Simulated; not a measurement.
# CO on a two-dimensional sheet of GaSb of the honeycomb type: a probe moved over the surface at fixed height, part 2 of 2

A grid of calculations on CO on a two-dimensional sheet of GaSb of the honeycomb type (2 atoms of substrate and one adsorbate in a 1 × 1 cell), to see where the energy is lowest and how it rises around there.

DFT PBE+D3(BJ), scalar-relativistic, plane waves, PAW. The steps go on from the part before.

## (8) Point (0/9, 8/9) of the map's two axes

input.yaml

```yaml
crystal:
  lattice:
    - [4.3491655207, 0.0, 0.0]
    - [-2.1745827604, 3.7664878262, 0.0]
    - [0.0, 0.0, 19.6551453226]
  atoms:
    - { symbol: Ga, position: [0.3333333333, 0.6666666667, 0.2393849165] }
    - { symbol: Sb, position: [0.6666666667, 0.3333333333, 0.2035090524] }
    - { symbol: O, position: [0.3333333333, 1.5555555556, 0.4174553374] }
    - { symbol: C, position: [0.3333333333, 1.5555555556, 0.47596419] }
basis:
  ecutwfc: 420
kpoints:
  mp_grid: { grid: [6, 6, 1] }
hamiltonian:
  xc: pbe
  pseudopotentials: { kind: paw, paw: { folder: soft_1 } }
  dispersion: d3bj
scf:
  occupations: { method: gaussian, width: 0.05 }
output:
  forces: true
  eigenvalues: true
efield:
  axis: 3
  dipole_correction: true
  ramp_width: 0.04
```

On the command line:

```
dft run input.yaml --threads 1 --pin off --max-ram 3072MiB --backend cpu --events-out ev --progress --plain --runs-dir out
```

The program printed (excerpt; [...] marks lines left out):

```text
Warning: RAYON_NUM_THREADS=1 ignored (pool sized by the plan → 1); use --threads N
[...]
Pseudopotentials: kind: paw
Pseudopotential: Ga, paw, valence charge 13, recommended cutoff 420 eV (normal), <dir>
Pseudopotential: Sb, paw, valence charge 15, recommended cutoff 420 eV (normal), <dir>
Pseudopotential: O, paw, valence charge 6, recommended cutoff 420 eV (normal), <dir>
Pseudopotential: C, paw, valence charge 4, recommended cutoff 420 eV (normal), <dir>
Functional definition: PBE
[...]
Crystal: 4 atoms, lattice volume = 321.972 Å³
Basis set: ecut = 420 eV, 6311 PW (Γ), exchange–correlation on 60×60×270 points (8 copies of the dense FFT grid, shifted against one another)
Bands: 23, of which v1, the nominal top of the filled ones, is band 19 counted from 1 (18 counted from 0)
Symmetry: 1 space group operations
Space group: P1 (ITA 1), of the structure as read, at distance tolerance 6.9e-5 Å
[...]
SCF iter  10: F=-11084.128028 eV  HF=-11084.128028 eV  |F-HF|=6.90e-9  |Δ(HF+E_count)|=   1.74e-7  Δρ=1.45e-6  dr2=5.26e-9  ethr=2.63e-10  p=0.031 e·Å  D=1.75e-2 V/Å  ΔV_dip=-0.34 eV  dr2_dipole=3.07e-12  V_vac-E_F(+/−)=4.33/4.68 eV  ⟨swp⟩=7.1  Hψ=2153  notcnv=0
[...]
SCF converged after 10 iterations
Free energy (F): -11084.128028 eV
[...]
E sigma→0 (E₀):  -11084.128028 eV
Fermi energy:    -1.550859 eV
Dipole field:    D = 0.017451 V/Å  (p = 0.031051 e·Å, saw-weighted, corrected)
Work function:   Φ+ = 4.3320 eV   Φ− = 4.6750 eV
Levels:          The Fermi level and band energies are counted from a zero that moves with the ramp; work functions are not
[...]
--- Forces (eV/Å), atoms counted from 1 ---
  atom   1  Ga    -0.00082374     0.00117703     0.00934518
  atom   2  Sb     0.00278025    -0.00215904     0.00016930
  atom   3  O     -0.00329288     0.00208814     1.51935378
  atom   4  C      0.00133727    -0.00110682    -1.52890040
[...]
--- Band table (eV; the first three rows and the last of 20) ---
[... band rows left out ...]
[...]
```

Run time: 19 s. Hardware: 1 thread of Arm Neoverse V1, shared host; peak memory 0.49 GiB.

From the log: gap on the mesh 0.94 eV; ionisation potential 4.80 eV (top face), 5.14 eV (bottom face); electron affinity 3.86 eV (top face), 4.21 eV (bottom face); dipole along +c 0.031 e·Å per cell.

## (9) The run at (2/9, 6/9) of the map's two axes

Changes to input.yaml since step 8:

```diff
@@ -8,4 +8,4 @@
     - { symbol: Sb, position: [0.6666666667, 0.3333333333, 0.2035090524] }
-    - { symbol: O, position: [0.3333333333, 1.5555555556, 0.4174553374] }
-    - { symbol: C, position: [0.3333333333, 1.5555555556, 0.47596419] }
+    - { symbol: O, position: [0.5555555556, 1.3333333333, 0.4174553374] }
+    - { symbol: C, position: [0.5555555556, 1.3333333333, 0.47596419] }
 basis:
```

On the command line:

```
dft run input.yaml --threads 1 --pin off --max-ram 3072MiB --backend cpu --events-out ev --progress --plain --runs-dir out
```

The program printed (excerpt; [...] marks lines left out):

```text
[...]
SCF converged after 10 iterations
Free energy (F): -11084.118953 eV
[...]
E sigma→0 (E₀):  -11084.118953 eV
Fermi energy:    -1.586650 eV
Dipole field:    D = 0.012636 V/Å  (p = 0.022484 e·Å, saw-weighted, corrected)
Work function:   Φ+ = 4.4190 eV   Φ− = 4.6674 eV
Levels:          The Fermi level and band energies are counted from a zero that moves with the ramp; work functions are not
[...]
--- Forces (eV/Å), atoms counted from 1 ---
  atom   1  Ga    -0.00142845     0.00032566     0.00886269
  atom   2  Sb     0.00625678     0.00007450    -0.01017136
  atom   3  O     -0.00749471    -0.00042830     1.52967524
  atom   4  C      0.00266726     0.00002871    -1.52839672
[...]
--- Band table (eV; the first three rows and the last of 20) ---
  k-point 0: bands = ["-30.0941", "-30.0937", "-30.0573", "-30.0532", "-30.0529", "-26.7081", "-16.6179", "-16.5615", "-16.5613", "-16.4969", "-16.4967", "-12.0098", "-11.8018", "-9.2578", "-9.2553", "-6.9006", "-4.5791", "-2.0593", "-2.0590", "-1.1160", "0.4878", "0.4902", "0.9338"]
[...]
```

Wall time 20 s (1 thread of Arm Neoverse V1, shared host); peak memory 0.49 GiB.

Read from this run: gap on the mesh 0.94 eV; ionisation potential 4.89 eV (top face), 5.14 eV (bottom face); electron affinity 3.95 eV (top face), 4.20 eV (bottom face); dipole along +c 0.022 e·Å per cell.

## (10) Grid point (4/9, 1/9) of the map's two axes

Changes to input.yaml since step 9:

```diff
@@ -8,4 +8,4 @@
     - { symbol: Sb, position: [0.6666666667, 0.3333333333, 0.2035090524] }
-    - { symbol: O, position: [0.5555555556, 1.3333333333, 0.4174553374] }
-    - { symbol: C, position: [0.5555555556, 1.3333333333, 0.47596419] }
+    - { symbol: O, position: [0.7777777778, 0.7777777778, 0.4174553374] }
+    - { symbol: C, position: [0.7777777778, 0.7777777778, 0.47596419] }
 basis:
```

On the command line:

```
dft run input.yaml --threads 1 --pin off --max-ram 3072MiB --backend cpu --events-out ev --progress --plain --runs-dir out
```

The program printed:

```text
[... 41 lines left out ...]
SCF 1 converged in 10 iterations: F = -11084.128553 eV  dr2 = 5.14e-9
SCF converged after 10 iterations
Free energy (F): -11084.128553 eV
Harris-Foulkes:  -11084.128553 eV  (|F-HF|=6.93e-9)
Internal energy: -11084.128553 eV  (E = F + TS)
E sigma→0 (E₀):  -11084.128553 eV
Fermi energy:    -1.600310 eV
Dipole field:    D = 0.011329 V/Å  (p = 0.020158 e·Å, saw-weighted, corrected)
Work function:   Φ+ = 4.4422 eV   Φ− = 4.6649 eV
Levels:          The Fermi level and band energies are counted from a zero that moves with the ramp; work functions are not
--- Per-component energies (eV) ---
  E_band       = -642.559178
  E_kinetic    = 516.141668
  E_local      = -16464.362906  (includes V_loc(G=0)·N_el)
  E_nonlocal   = 374.092901
  E_hartree    = 8014.093581
  E_xc         = -274.186179
  E_vxc        = -286.708315  (∫ρ·V_xc dr)
  E_paw        = -6795.030101  (= ΣΔE_a)
  E_vpaw       = -810.429953  (= ΣTr[D̂ρ^β])
  E_aug_tail   = 0.000710  (compensation charges beyond the density's cutoff)
  E_efield     = 0.000114  (sawtooth field / dipole correction)
  E_vefield    = 0.520564  (∫n·V_field dr)
  E_ewald      = 3545.497409
  E_disp       = -0.375750  (pairwise vdW)
  E_smearing   = -0.000000  (= −TS)
  E_closure    = 0.000000  (closes the sum)
  Σ components = -11084.128553   (vs F -11084.128553, Δ=0.00e0)
--- Forces (eV/Å), atoms counted from 1 ---
  atom   1  Ga    -0.00099756     0.00011626     0.01672432
  atom   2  Sb     0.00065915    -0.00640302     0.00651802
  atom   3  O     -0.00028546     0.00891962     1.50658123
  atom   4  C      0.00062417    -0.00263412    -1.52985273
  max |Σ_I F_I| component: 2.92e-5 eV/Å
--- Band table (eV; the first three rows and the last of 20) ---
  k-point 0: bands = ["-30.1061", "-30.1058", "-30.0690", "-30.0651", "-30.0648", "-26.7038", "-16.6322", "-16.5758", "-16.5755", "-16.5110", "-16.5108", "-12.0177", "-11.8109", "-9.2544", "-9.2492", "-6.8941", "-4.5882", "-2.0713", "-2.0709", "-1.1313", "0.4907", "0.4972", "0.9374"]
  k-point 1: bands = ["-30.1063", "-30.1048", "-30.0683", "-30.0652", "-30.0650", "-26.7021", "-16.6275", "-16.5796", "-16.5759", "-16.5134", "-16.5063", "-11.8473", "-11.7283", "-9.2975", "-9.2642", "-6.8338", "-5.0357", "-3.4117", "-2.5144", "0.1451", "0.2680", "0.4581", "1.0405"]
  k-point 2: bands = ["-30.1069", "-30.1028", "-30.0670", "-30.0658", "-30.0650", "-26.6987", "-16.6178", "-16.5880", "-16.5765", "-16.5184", "-16.4970", "-11.8059", "-11.0916", "-9.3883", "-9.2843", "-6.8032", "-6.6963", "-3.1545", "-3.1505", "-0.2882", "-0.1053", "0.3895", "0.6834"]
  k-point 19: bands = ["-30.1069", "-30.1020", "-30.0667", "-30.0659", "-30.0648", "-26.6970", "-16.6122", "-16.5928", "-16.5769", "-16.5212", "-16.4922", "-11.7961", "-10.5551", "-9.4349", "-9.2919", "-7.7958", "-6.6546", "-3.4062", "-2.6716", "-0.7964", "-0.2693", "0.2569", "0.3612"]
```

Run time: 20 s. Hardware: 1 thread of Arm Neoverse V1, shared host; peak memory 0.49 GiB.

Read from this run: gap on the mesh 0.94 eV; ionisation potential 4.91 eV (top face), 5.14 eV (bottom face); electron affinity 3.97 eV (top face), 4.20 eV (bottom face); dipole along +c 0.020 e·Å per cell.

## (11) Variant: symmetry.detect false, xc r2scan, ecutwfc left out

Changes to input.yaml since step 10:

```diff
@@ -10,4 +10,3 @@
     - { symbol: C, position: [0.7777777778, 0.7777777778, 0.47596419] }
-basis:
-  ecutwfc: 420
+  symmetry: { detect: false }
 kpoints:
@@ -15,3 +14,3 @@
 hamiltonian:
-  xc: pbe
+  xc: r2scan
   pseudopotentials: { kind: paw, paw: { folder: soft_1 } }
```

On the command line:

```
dft run input.yaml --threads 1 --pin off --max-ram 3072MiB --backend cpu --events-out ev --progress --plain --runs-dir out
```

The program printed (excerpt; [...] marks lines left out):

```text
Warning: the engine holds no damping parameters fitted to this dispersion correction and functional, so the run takes those fitted to r2scan beside the three-body term, which d3bj leaves out (hamiltonian.dispersion, under Limitations)
Warning: RAYON_NUM_THREADS=1 ignored (pool sized by the plan → 1); use --threads N
[...]
Pseudopotentials: kind: paw
Pseudopotential: Ga, paw, valence charge 13, recommended cutoff 500 eV (meta_gga), <dir>
Pseudopotential: Sb, paw, valence charge 15, recommended cutoff 500 eV (meta_gga), <dir>
Pseudopotential: O, paw, valence charge 6, recommended cutoff 500 eV (meta_gga), <dir>
Pseudopotential: C, paw, valence charge 4, recommended cutoff 500 eV (meta_gga), <dir>
Functional definition: r2SCAN
[...]
Crystal: 4 atoms, lattice volume = 321.972 Å³
Basis set: ecut = 500 eV, 8081 PW (Γ), exchange–correlation on 128×128×576 points (64 copies of the dense FFT grid, shifted against one another)
Bands: 23, of which v1, the nominal top of the filled ones, is band 19 counted from 1 (18 counted from 0)
[...]
SCF iter  10: F=-11107.481741 eV  HF=-11107.481741 eV  |F-HF|=6.40e-9  |Δ(HF+E_count)|=   1.65e-8  Δρ=2.40e-6  dr2=9.46e-9  dr2_τ=3.24e-10  ethr=2.63e-10  p=0.039 e·Å  D=2.19e-2 V/Å  ΔV_dip=-0.43 eV  dr2_dipole=5.10e-12  V_vac-E_F(+/−)=4.29/4.72 eV  ⟨swp⟩=7.0  Hψ=2333  notcnv=0
[...]
SCF converged after 10 iterations
Free energy (F): -11107.481741 eV
[...]
E sigma→0 (E₀):  -11107.481741 eV
Fermi energy:    -1.566915 eV
Dipole field:    D = 0.021879 V/Å  (p = 0.038929 e·Å, saw-weighted, corrected)
Work function:   Φ+ = 4.2901 eV   Φ− = 4.7201 eV
Levels:          The Fermi level and band energies are counted from a zero that moves with the ramp; work functions are not
[...]
--- Forces (eV/Å), atoms counted from 1 ---
  atom   1  Ga    -0.00122005     0.00043779    -0.18433357
  atom   2  Sb     0.00122631    -0.00828393     0.20667168
  atom   3  O     -0.00076759     0.01031144     2.55032387
  atom   4  C      0.00076153    -0.00246901    -2.57271421
[...]
--- Band table (eV; the first three rows and the last of 20) ---
[... band rows left out ...]
[...]
```

Wall time 59 s (1 thread of Arm Neoverse V1, shared host); peak memory 1.1 GiB.

| run | ending | energy change | gap (eV) | force (eV/Å) | cycles | time |
| --- | --- | --- | --- | --- | --- | --- |
| step 10 | converged | - | 0.94 | 1.53 | 10 | 20 s |
| variant | converged | not comparable | 1.34 | 2.57 | 10 | 59 s |

Total energies don't compare across a change of functional; the gap on the mesh goes from 0.94 to 1.34 eV and the largest force goes from 1.53 to 2.57 eV/Å. The cutoff changed too. Cost: 59 s against 20 s.

## (12) The run at (3/9, 6/9) of the map's two axes

Changes to input.yaml since step 10:

```diff
@@ -8,4 +8,4 @@
     - { symbol: Sb, position: [0.6666666667, 0.3333333333, 0.2035090524] }
-    - { symbol: O, position: [0.7777777778, 0.7777777778, 0.4174553374] }
-    - { symbol: C, position: [0.7777777778, 0.7777777778, 0.47596419] }
+    - { symbol: O, position: [0.6666666667, 1.3333333333, 0.4174553374] }
+    - { symbol: C, position: [0.6666666667, 1.3333333333, 0.47596419] }
 basis:
```

On the command line:

```
dft run input.yaml --threads 1 --pin off --max-ram 3072MiB --backend cpu --events-out ev --progress --plain --runs-dir out
```

The program printed (excerpt; [...] marks lines left out):

```text
Warning: RAYON_NUM_THREADS=1 ignored (pool sized by the plan → 1); use --threads N
[...]
Pseudopotentials: kind: paw
Pseudopotential: Ga, paw, valence charge 13, recommended cutoff 420 eV (normal), <dir>
Pseudopotential: Sb, paw, valence charge 15, recommended cutoff 420 eV (normal), <dir>
Pseudopotential: O, paw, valence charge 6, recommended cutoff 420 eV (normal), <dir>
Pseudopotential: C, paw, valence charge 4, recommended cutoff 420 eV (normal), <dir>
Functional definition: PBE
[...]
Crystal: 4 atoms, lattice volume = 321.972 Å³
Basis set: ecut = 420 eV, 6311 PW (Γ), exchange–correlation on 60×60×270 points (8 copies of the dense FFT grid, shifted against one another)
Bands: 23, of which v1, the nominal top of the filled ones, is band 19 counted from 1 (18 counted from 0)
Symmetry: 6 space group operations
Space group: P3m1 (ITA 156), of the structure as read, at distance tolerance 6.9e-5 Å
[...]
SCF iter  10: F=-11084.117746 eV  HF=-11084.117746 eV  |F-HF|=7.14e-9  |Δ(HF+E_count)|=   1.67e-7  Δρ=1.45e-6  dr2=5.39e-9  ethr=2.63e-10  p=0.022 e·Å  D=1.26e-2 V/Å  ΔV_dip=-0.25 eV  dr2_dipole=5.98e-12  V_vac-E_F(+/−)=4.42/4.67 eV  ⟨swp⟩=7.1  Hψ=783  notcnv=0
[...]
SCF converged after 10 iterations
Free energy (F): -11084.117746 eV
[...]
E sigma→0 (E₀):  -11084.117746 eV
Fermi energy:    -1.586643 eV
Dipole field:    D = 0.012570 V/Å  (p = 0.022366 e·Å, saw-weighted, corrected)
Work function:   Φ+ = 4.4202 eV   Φ− = 4.6672 eV
Levels:          The Fermi level and band energies are counted from a zero that moves with the ramp; work functions are not
[...]
--- Forces (eV/Å), atoms counted from 1 ---
  atom   1  Ga     0.00000000    -0.00000000     0.00850757
  atom   2  Sb     0.00000000     0.00000000    -0.01226630
  atom   3  O     -0.00000000     0.00000000     1.53215691
  atom   4  C      0.00000000    -0.00000000    -1.52842782
[...]
--- Band table (eV; the first three rows and the last of 7) ---
[... band rows left out ...]
[...]
```

Wall time 7.6 s (1 thread of Arm Neoverse V1, shared host); peak memory 0.44 GiB.

Read from this run: gap on the mesh 0.94 eV; ionisation potential 4.89 eV (top face), 5.14 eV (bottom face); electron affinity 3.95 eV (top face), 4.20 eV (bottom face); dipole along +c 0.022 e·Å per cell.

## (13) Point (6/9, 3/9) of the map's two axes

Changes to input.yaml since step 12:

```diff
@@ -8,4 +8,4 @@
     - { symbol: Sb, position: [0.6666666667, 0.3333333333, 0.2035090524] }
-    - { symbol: O, position: [0.6666666667, 1.3333333333, 0.4174553374] }
-    - { symbol: C, position: [0.6666666667, 1.3333333333, 0.47596419] }
+    - { symbol: O, position: [1.0, 1.0, 0.4174553374] }
+    - { symbol: C, position: [1.0, 1.0, 0.47596419] }
 basis:
```

On the command line:

```
dft run input.yaml --threads 1 --pin off --max-ram 3072MiB --backend cpu --events-out ev --progress --plain --runs-dir out
```

The program printed (excerpt; [...] marks lines left out):

```text
[...]
SCF converged after 10 iterations
Free energy (F): -11084.131721 eV
[...]
E sigma→0 (E₀):  -11084.131721 eV
Fermi energy:    -1.616916 eV
Dipole field:    D = 0.009369 V/Å  (p = 0.016671 e·Å, saw-weighted, corrected)
Work function:   Φ+ = 4.4772 eV   Φ− = 4.6613 eV
Levels:          The Fermi level and band energies are counted from a zero that moves with the ramp; work functions are not
[...]
--- Forces (eV/Å), atoms counted from 1 ---
  atom   1  Ga    -0.00000000    -0.00000000     0.02171345
  atom   2  Sb     0.00000000     0.00000000     0.01287476
  atom   3  O     -0.00000000     0.00000000     1.49725123
  atom   4  C      0.00000000     0.00000000    -1.53186583
[...]
--- Band table (eV; the first three rows and the last of 7) ---
  k-point 0: bands = ["-30.1239", "-30.1239", "-30.0876", "-30.0834", "-30.0834", "-26.6846", "-16.6484", "-16.5919", "-16.5919", "-16.5274", "-16.5274", "-12.0295", "-11.7935", "-9.2328", "-9.2328", "-6.8743", "-4.6066", "-2.0878", "-2.0878", "-1.1478", "0.5132", "0.5132", "0.9116"]
[...]
```

Run time: 7.5 s. Hardware: 1 thread of Arm Neoverse V1, shared host; peak memory 0.44 GiB.

This gives gap on the mesh 0.94 eV; ionisation potential 4.95 eV (top face), 5.13 eV (bottom face); electron affinity 4.01 eV (top face), 4.19 eV (bottom face); dipole along +c 0.017 e·Å per cell.

## (14) Energy over the grid

19 points were computed, 62 more follow by symmetry. Energies in meV, from the lowest computed point:

```csv
"position of O3 along the second surface vector, from above Ga1 ↓, position of O3 along the first surface vector, from above Ga1 →",0/9,1/9,2/9,3/9,4/9,5/9,6/9,7/9,8/9
8/9,3.7,5.4,7.8,9.6,10.3,9.6,7.8,5.4,3.7
7/9,4.8,7.8,10.9,12.8,12.8,10.9,7.8,4.8,3.6
6/9,5.9,9.6,12.8,14.0,12.8,9.6,5.9,3.4,3.4
5/9,6.5,10.3,12.8,12.8,10.3,6.5,3.2,1.8,3.2
4/9,6.5,9.6,10.9,9.6,6.5,3.1,0.9,0.9,3.1
3/9,5.9,7.8,7.8,5.9,3.2,0.9,0.0,0.9,3.2
2/9,4.8,5.4,4.8,3.4,1.8,0.9,0.9,1.8,3.4
1/9,3.7,3.7,3.6,3.4,3.2,3.1,3.2,3.4,3.6
0/9,3.2,3.7,4.8,5.9,6.5,6.5,5.9,4.8,3.7
```

On the same grid, dipole moment (e·Å):

```csv
"position of O3 along the second surface vector, from above Ga1 ↓, position of O3 along the first surface vector, from above Ga1 →",0/9,1/9,2/9,3/9,4/9,5/9,6/9,7/9,8/9
8/9,0.031,0.029,0.026,0.023,0.022,0.023,0.026,0.029,0.031
7/9,0.027,0.026,0.024,0.022,0.022,0.024,0.026,0.027,0.028
6/9,0.023,0.023,0.022,0.022,0.022,0.023,0.023,0.024,0.024
5/9,0.021,0.022,0.022,0.022,0.022,0.021,0.020,0.020,0.020
4/9,0.021,0.023,0.024,0.023,0.021,0.019,0.018,0.018,0.019
3/9,0.023,0.026,0.026,0.023,0.020,0.018,0.017,0.018,0.020
2/9,0.027,0.029,0.027,0.024,0.020,0.018,0.018,0.020,0.024
1/9,0.031,0.031,0.028,0.024,0.020,0.019,0.020,0.024,0.028
0/9,0.033,0.031,0.027,0.023,0.021,0.021,0.023,0.027,0.031
```

Energy (meV) at eleven even steps along the easiest path on the interpolated surface, from (6/9, 3/9) of the map's two axes: 0.0, 0.2, 0.6, 1.5, 2.2, 3.0, 3.4, 3.6, 3.5, 3.4, 3.2.

## (15) What came out

This closing draws on all 2 parts.

```
                                                                              quantity                                                                                                              value
                                                                          lowest point                                                               a threefold hollow, (6/9, 3/9) of the map's two axes
                                                                highest computed point                                                        (3/9, 6/9) of the map's two axes, 14.0 meV above the lowest
                                                                   dipole moment (e·Å)  0.017 at (6/9, 3/9) of the map's two axes to 0.033 at (0/9, 0/9) of the map's two axes; 0.017 at the lowest point
                                                                   time for all points                                                                                     5 min on 1 thread, shared host
    step 6, run with hubbard.sites [{species: Ga, l: p, u_eff: 40.0}] (against step 5)                                                                       converged, 29 SCF cycles; not a sound result
step 11, run with symmetry.detect false, xc r2scan, ecutwfc left out (against step 10)            converged; the gap on the mesh goes from 0.94 to 1.34 eV; the largest force goes from 1.53 to 2.57 eV/Å
```

In words: The lowest computed point is at a threefold hollow, (6/9, 3/9) of the map's two axes. A higher local minimum lies near the top site over a surface Ga atom, (0/9, 0/9) of the map's two axes (3.2 meV above the lowest at that grid point). The highest computed point, a threefold hollow over a second-layer Sb atom, (3/9, 6/9) of the map's two axes, lies 14.0 meV above the lowest. On the interpolated surface the easiest way out of the lowest well to the well at the top site over a surface Ga atom, (0/9, 0/9) of the map's two axes passes a barrier of about 3.6 meV. The host is rigid and the atom is kept to this plane, so wells and barriers of the map are not those of diffusion. These runs have no spin-orbit coupling; with Sb it would split and shift bands.
